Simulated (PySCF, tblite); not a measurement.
**C4H10BrFSi2: geometry, infrared bands and NMR shifts**

Wanted: the infrared bands and NMR shifts of C4H10BrFSi2 (`C=C[SiH2][C@@H](Br)[Si@H](C)F`), by calculation.

The runs use tblite 0.8.0 and PySCF 2.14.0, with density-fitted response routines of our own; the level of theory stands in each step. All values are computed, except where a source is named. Atoms are numbered from 0 throughout.

### 1 The molecule as given

18 atoms, charge 0, multiplicity 1; geometry from: force field or distance geometry start.

Bonds of the start (Å): C0–C1 1.36, C1–Si2 1.83, Si2–C3 1.84, C3–Br4 1.95, C3–Si5 1.84, Si5–C6 1.85, Si5–F7 1.60, C0–H8 1.08, C0–H9 1.09, C1–H10 1.08, Si2–H11 1.49, Si2–H12 1.48, C3–H13 1.10, Si5–H14 1.49, C6–H15 1.11, C6–H16 1.09, C6–H17 1.10.

### 2 Geometry optimisation with GFN2-xTB

What the job is given:

```
{"job": {"kind": "relax", "xc": "GFN2-xTB", "basis": "xTB"}, "charge": 0, "multiplicity": 1}
C      3.565600    -0.928900    -0.265300
C      2.680700    -0.030100    -0.763400
Si     0.894200    -0.324100    -1.038100
C     -0.148300     0.273900     0.354700
Br     0.047000     2.203900     0.573200
Si    -1.899400    -0.149100    -0.029700
C     -3.079200     0.423100     1.278800
F     -2.032400    -1.742600    -0.099800
H      4.607900    -0.663500    -0.133500
H      3.264800    -1.938200     0.016600
H      3.020300     0.959400    -1.024700
H      0.518200     0.364100    -2.305700
H      0.708300    -1.777600    -1.253200
H      0.176000    -0.159800     1.316100
H     -2.329400     0.422800    -1.331800
H     -2.797600     0.032600     2.277200
H     -3.110000     1.514900     1.351000
H     -4.095300     0.065400     1.065800
```

Started as:

```bash
> OMP_NUM_THREADS=1 python probes_run.py task.json out
```

The driver reads the jobs from task.json and runs them one after another.

The log of the run:

```text
step      E/eV     max force
  0    -705.67809    2.325
  1    -705.82256    1.695
  2    -705.86792    0.592
  3    -705.88554    0.360
  4    -705.91468    0.417
  5    -705.92892    0.463
  6    -705.94479    0.321
  7    -705.95405    0.245
  8    -705.96072    0.195
  9    -705.96542    0.169
 10    -705.96925    0.193
 11    -705.97250    0.184
 12    -705.97517    0.129
 13    -705.97713    0.106
 14    -705.97870    0.095
 15    -705.98015    0.113
 16    -705.98185    0.122
 17    -705.98384    0.112
 18    -705.98583    0.123
 19    -705.98769    0.152
 20    -705.98944    0.145
 21    -705.99103    0.090
 22    -705.99238    0.082
 23    -705.99348    0.082
 24    -705.99437    0.103
 25    -705.99514    0.082
 26    -705.99575    0.047
 27    -705.99627    0.057
 28    -705.99682    0.088
 29    -705.99748    0.098
 30    -705.99818    0.078
 31    -705.99881    0.048
 32    -705.99936    0.053
 33    -705.99997    0.060
 34    -706.00068    0.066
 35    -706.00142    0.061
 36    -706.00212    0.068
 37    -706.00288    0.082
 38    -706.00384    0.107
 39    -706.00510    0.111
 40    -706.00657    0.092
 41    -706.00797    0.115
 42    -706.00913    0.101
 43    -706.01000    0.083
 44    -706.01073    0.067
 45    -706.01144    0.063
 46    -706.01216    0.079
 47    -706.01273    0.061
 48    -706.01309    0.038
 49    -706.01335    0.035
 50    -706.01360    0.039
 51    -706.01383    0.036
 52    -706.01404    0.035
 53    -706.01424    0.038
 54    -706.01442    0.029
 55    -706.01459    0.026
 56    -706.01469    0.023
 57    -706.01476    0.024
 58    -706.01486    0.028
 59    -706.01499    0.039
 60    -706.01512    0.034
 61    -706.01522    0.023
 62    -706.01528    0.022
 63    -706.01536    0.022
 64    -706.01548    0.030
 65    -706.01560    0.029
 66    -706.01570    0.020
 67    -706.01577    0.024
 68    -706.01585    0.034
 69    -706.01596    0.033
 70    -706.01606    0.023
 71    -706.01612    0.018
 72    -706.01617    0.018
 73    -706.01624    0.031
 74    -706.01638    0.041
 75    -706.01656    0.043
 76    -706.01676    0.034
 77    -706.01693    0.028
 78    -706.01712    0.044
 79    -706.01738    0.056
 80    -706.01767    0.048
 81    -706.01789    0.032
 82    -706.01802    0.028
 83    -706.01815    0.035
 84    -706.01836    0.049
 85    -706.01865    0.054
 86    -706.01894    0.056
 87    -706.01919    0.061
 88    -706.01938    0.043
 89    -706.01960    0.032
 90    -706.01974    0.026
 91    -706.01988    0.026
 92    -706.01995    0.024
 93    -706.02004    0.022
 94    -706.02014    0.027
 95    -706.02026    0.022
 96    -706.02035    0.015
 97    -706.02040    0.021
 98    -706.02044    0.019
 99    -706.02047    0.017
100    -706.02050    0.010
```

Hardware: 1 thread of Arm Neoverse N1, shared host.

Relaxation path: (not every step is listed)

```csv
step,energy from step 0 (eV),largest force (eV/Å)
0,0.0000,2.3252
1,-0.1445,1.6946
2,-0.1898,0.5922
3,-0.2074,0.3596
4,-0.2366,0.4168
5,-0.2508,0.4629
6,-0.2667,0.3214
7,-0.2760,0.2450
8,-0.2826,0.1947
16,-0.3038,0.1224
24,-0.3163,0.1027
32,-0.3213,0.0529
40,-0.3285,0.0918
48,-0.3350,0.0385
56,-0.3366,0.0234
64,-0.3374,0.0304
72,-0.3381,0.0183
80,-0.3396,0.0476
88,-0.3413,0.0426
95,-0.3422,0.0217
96,-0.3423,0.0149
97,-0.3423,0.0208
98,-0.3424,0.0194
99,-0.3424,0.0166
100,-0.3424,0.0100
```

Distances of close pairs at the start and the end, largest changes first:

```csv
bond,before (Å),after (Å),change (Å)
Si2–C3,1.840,1.917,+0.077
C3–Si5,1.842,1.899,+0.057
C1–Si2,1.831,1.881,+0.049
Si5–C6,1.852,1.889,+0.036
C0–C1,1.356,1.324,-0.032
Si5–H14,1.486,1.454,-0.031
C3–Br4,1.952,1.978,+0.026
Si2–H11,1.491,1.466,-0.024
```

The next job starts from the end point, and lists it.

### 3 Harmonic vibrations with GFN2-xTB

What the job is given:

```
{"job": {"kind": "ir", "xc": "GFN2-xTB", "basis": "xTB"}, "charge": 0, "multiplicity": 1}
C      3.684569    -0.892870    -0.303723
C      2.722532    -0.023261    -0.571465
Si     0.981889    -0.491701    -1.107576
C     -0.231558     0.270395     0.165340
Br    -0.005330     2.234626     0.101287
Si    -2.082592    -0.060774    -0.099102
C     -3.090528     0.431219     1.420651
F     -2.203794    -1.665095    -0.296690
H      4.672636    -0.589462     0.007792
H      3.526709    -1.956148    -0.385244
H      2.946446     1.032852    -0.472698
H      0.659696     0.099864    -2.410150
H      0.783029    -1.940290    -1.088940
H      0.072647     0.005391     1.177899
H     -2.538857     0.503917    -1.359175
H     -2.775149    -0.130052     2.297275
H     -2.985127     1.487341     1.648596
H     -4.145980     0.230381     1.264267
```

The log of the run:

```text
mode    cm-1     km/mol
  1      30.8      1.14
  2      38.2      0.96
  3      39.3      0.99
  4      75.8      1.63
  5      94.5      1.14
  6     100.0      0.77
  7     143.8      5.38
  8     163.1      6.17
  9     182.9      2.28
 10     205.6     13.29
 11     237.0     10.82
 12     296.3      0.67
 13     449.4     15.34
 14     467.4      4.97
 15     550.7     97.57
 16     599.1     40.60
 17     628.6     43.42
 18     660.2    167.41
 19     682.8    118.57
 20     704.1     49.86
 21     722.1    130.25
 22     744.6     90.05
 23     754.9    179.67
 24     799.7     59.27
 25     821.4     27.45
 26     837.3    218.42
 27     853.5    362.94
 28     922.6     15.49
 29    1009.2     13.07
 30    1027.4     17.43
 31    1073.1    100.30
 32    1129.3      8.67
 33    1273.1      6.10
 34    1375.4     31.53
 35    1420.1      2.68
 36    1467.9      0.67
 37    1474.1      2.44
 38    1667.3     20.58
 39    2248.3    251.24
 40    2283.9    288.59
 41    2347.1    244.02
 42    2956.1     12.76
 43    3024.4     14.49
 44    3028.4     32.80
 45    3046.5     19.33
 46    3051.2     15.27
 47    3077.1     34.32
 48    3102.8     36.21
```

Which atoms move in the most intense modes:

```csv
cm⁻¹,km/mol,atoms
660,167.4,"H14 71 %, C3 11 %"
722,130.2,"H11 16 %, Si2 14 %, C1 12 %, C6 12 %"
755,179.7,"H11 44 %, H12 38 %, Si2 10 %"
837,218.4,"Si5 24 %, H16 21 %, C6 13 %, H15 12 %"
854,362.9,"Si5 24 %, H17 20 %, C3 18 %, H16 11 %"
2248,251.2,H11 96 %
2284,288.6,H12 96 %
2347,244.0,H14 97 %
```

### 4 Shielding tensors: PBE0/pcSseg-1

The job, as its differences from that of step 3:

```diff
@@ -1,2 +1,2 @@
-{"job": {"kind": "ir", "xc": "GFN2-xTB", "basis": "xTB"}, "charge": 0, "multiplicity": 1}
+{"job": {"kind": "nmr", "xc": "PBE0", "basis": "pcSseg-1"}, "charge": 0, "multiplicity": 1}
 C      3.684569    -0.892870    -0.303723
```

With the program's defaults for keys left out, this is: GIAO PBE0/pcSseg-1 NMR shielding, non-relativistic, gas phase.

The log of the run:

```text
coarse grid: 70896 points
cycle   1  E = -3410.2405885858  dE = -7.176e-01  |g| = 9.371e-01  |ddm| = 3.897e+00
cycle   2  E = -3410.1880719943  dE =  5.252e-02  |g| = 9.599e-01  |ddm| = 1.189e+00
cycle   3  E = -3410.3238922245  dE = -1.358e-01  |g| = 2.228e-01  |ddm| = 8.453e-01
cycle   4  E = -3410.3305385413  dE = -6.646e-03  |g| = 5.364e-02  |ddm| = 1.660e-01
cycle   5  E = -3410.3310445943  dE = -5.061e-04  |g| = 1.118e-02  |ddm| = 4.626e-02
cycle   6  E = -3410.3310757834  dE = -3.119e-05  |g| = 2.869e-03  |ddm| = 1.305e-02
cycle   7  E = -3410.3310776333  dE = -1.850e-06  |g| = 1.419e-03  |ddm| = 3.957e-03
final grid: 147088 points
cycle   8  E = -3410.3310720092  dE =  7.259e-07  |g| = 2.250e-03  |ddm| = 3.246e-03
cycle   9  E = -3410.3310698244  dE =  2.185e-06  |g| = 3.667e-03  |ddm| = 4.849e-03
cycle  10  E = -3410.3310732991  dE = -3.475e-06  |g| = 1.742e-04  |ddm| = 3.034e-03
cycle  11  E = -3410.3310733068  dE = -7.698e-09  |g| = 2.001e-05  |ddm| = 1.478e-04
cycle  12  E = -3410.3310733069  dE = -9.095e-11  |g| = 8.658e-06  |ddm| = 2.671e-05
converged SCF energy = -3410.3310733069

GIAO shielding tensors (ppm)
atom      isotropic    diamagn.    paramagn.     s11        s22        s33       span
  0 C       42.665     251.899    -209.234    -83.807     48.246    163.556    247.363
  1 C       47.049     262.313    -215.264    -75.343     35.005    181.486    256.829
  2 Si     386.863     881.982    -495.120    357.210    389.924    413.453     56.242
  3 C      158.783     261.154    -102.370    136.696    150.690    188.964     52.268
  4 Br    2465.439    3125.620    -660.181   2038.229   2331.994   3026.094    987.865
  5 Si     337.257     879.198    -541.941    292.361    356.692    362.717     70.355
  6 C      189.164     254.089     -64.925    183.630    186.350    197.513     13.883
  7 F      356.006     470.830    -114.824    333.406    356.546    378.065     44.659
  8 H       25.182      27.472      -2.289     21.647     24.404     29.496      7.849
  9 H       25.375      30.862      -5.487     21.343     24.537     30.245      8.903
 10 H       24.710      31.909      -7.199     21.142     22.586     30.403      9.261
 11 H       27.161      30.135      -2.975     23.859     26.038     31.585      7.726
 12 H       26.997      31.356      -4.359     22.478     26.275     32.237      9.760
 13 H       29.201      35.778      -6.577     24.982     26.664     35.955     10.973
 14 H       26.704      29.742      -3.038     23.520     25.503     31.088      7.568
 15 H       31.349      31.256       0.093     26.934     29.121     37.992     11.059
 16 H       31.110      30.665       0.445     25.217     31.178     36.934     11.718
 17 H       31.227      26.572       4.655     26.616     27.649     39.418     12.802
```

Wall time 89 s (1 thread of Arm Neoverse N1, shared host); peak memory 1.1 GiB.

The references, computed at this level on geometries of the same kind, shield at (ppm): ¹H TMS 31.72, ¹³C TMS 186.9, ²⁹Si TMS 349.2, ¹⁹F CFCl3 170.9, ⁷⁹Br HBr 2622. Their shielding less the atom's gives the shift. The references are single molecules in the gas phase, so shifts against H2O, NH3, PH3, H3PO4 or CFCl3 are not on the usual liquid scales and can be off by tens of ppm. Atoms listed in one row are averaged.

```csv
atoms,environment,σ (ppm),δ (ppm),δ scaled to CDCl3
C0,terminal =CH2 carbon,42.7,144.3,138.9
C1,alkene CH,47.0,139.9,134.6
C3,sp3 CH bonded to Br and 2 Si,158.8,28.1,10.7
C6,methyl carbon bonded to Si,189.2,-2.2,-4.1
H10,hydrogen on an alkene CH,24.71,7.01,6.71
H8,hydrogen on a terminal =CH2 carbon,25.18,6.53,6.27
H9,hydrogen on a terminal =CH2 carbon,25.38,6.34,6.08
H14,"hydrogen on a silicon bonded to 2 C, F",26.70,5.01,–
H12,hydrogen on a silicon bonded to 2 C,27.00,4.72,–
H11,hydrogen on a silicon bonded to 2 C,27.16,4.56,–
H13,hydrogen on an sp3 CH bonded to Br and 2 Si,29.20,2.52,2.48
"H15, H16, H17",hydrogen on a methyl carbon bonded to Si,31.23,0.49,0.57
Si5,"silicon bonded to 2 C, F, H",337.3,11.9,–
Si2,"silicon bonded to 2 C, 2 H",386.9,-37.7,–
Br4,bromine bonded to C,2465,157,–
F7,fluorine bonded to Si,356.0,-185.1,–
```

The scaled column applies a straight-line fit of computed shieldings to shifts measured in CDCl3, with any fitted terms for Cl, Br or S neighbours, and one for carbons that bear F (root-mean-square error 0.16 ppm for H, 1.9 ppm for C).

The run also stored atomic charges by several schemes (e):

```csv
atoms,Mulliken,IAO,Hirshfeld,ESP fit
C0,-0.15,-0.27,-0.08,-0.31
C1,-0.48,-0.42,-0.14,-0.28
Si2,0.75,0.77,0.32,0.51
C3,-0.79,-0.71,-0.19,-0.81
Br4,-0.16,-0.06,-0.02,-0.05
Si5,1.11,1.22,0.43,0.94
C6,-0.65,-0.74,-0.21,-0.79
F7,-0.43,-0.54,-0.21,-0.34
```

Mayer bond orders: C0–C1 1.99, C1–Si2 0.90, Si2–C3 0.79, C3–Br4 0.97, C3–Si5 0.80, Si5–C6 0.96, Si5–F7 0.91.

### 5 Outcome

```
                                                              quantity                                               value
                             strongest single infrared mode (GFN2-xTB)                                854 cm⁻¹, 363 km/mol
                                          zero-point energy (GFN2-xTB)                                       77.0 kcal/mol
                                ¹³C shifts against TMS (PBE0/pcSseg-1)                        144.3, 139.9, 28.1, -2.2 ppm
¹H shifts against TMS (PBE0/pcSseg-1, means over atoms taken as alike)  7.01, 6.53, 6.34, 5.01, 4.72, 4.56, 2.52, 0.49 ppm
                               ²⁹Si shifts against TMS (PBE0/pcSseg-1)                                     11.9, -37.7 ppm
                               ⁷⁹Br shifts against HBr (PBE0/pcSseg-1)                                             157 ppm
                              ¹⁹F shifts against CFCl3 (PBE0/pcSseg-1)                                          -185.1 ppm
```

In words: Over 100 steps the energy fell by 0.342 eV; of the close pairs, Si2–C3 changed most, 1.840 to 1.917 Å. All 48 modes are real, so the xTB geometry is a minimum. The strongest single mode, at 854 cm⁻¹, is carried by Si5, H17, C3, H16. Unscaled tight-binding wavenumbers are off by several per cent, some by more. Its intensities can rank the bands wrongly. C3 stands next to heavy halogen, whose spin-orbit shielding this run leaves out, so the computed shift lies too far downfield, most of all for carbon beside Br or I. The most deshielded carbon is C0 (terminal =CH2 carbon), at 144.3 ppm: the olefinic region. H10 (hydrogen on an alkene CH) lies farthest downfield among hydrogen, at 7.01 ppm; attached to an sp2 carbon and in the plane of the double bond. At PBE0/pcSseg-1: The widest tensor belongs to Br4: span 988 ppm, with a paramagnetic part of -660 ppm. Spin-orbit coupling is left out, which matters for shieldings and couplings at and beside the heavy atoms.
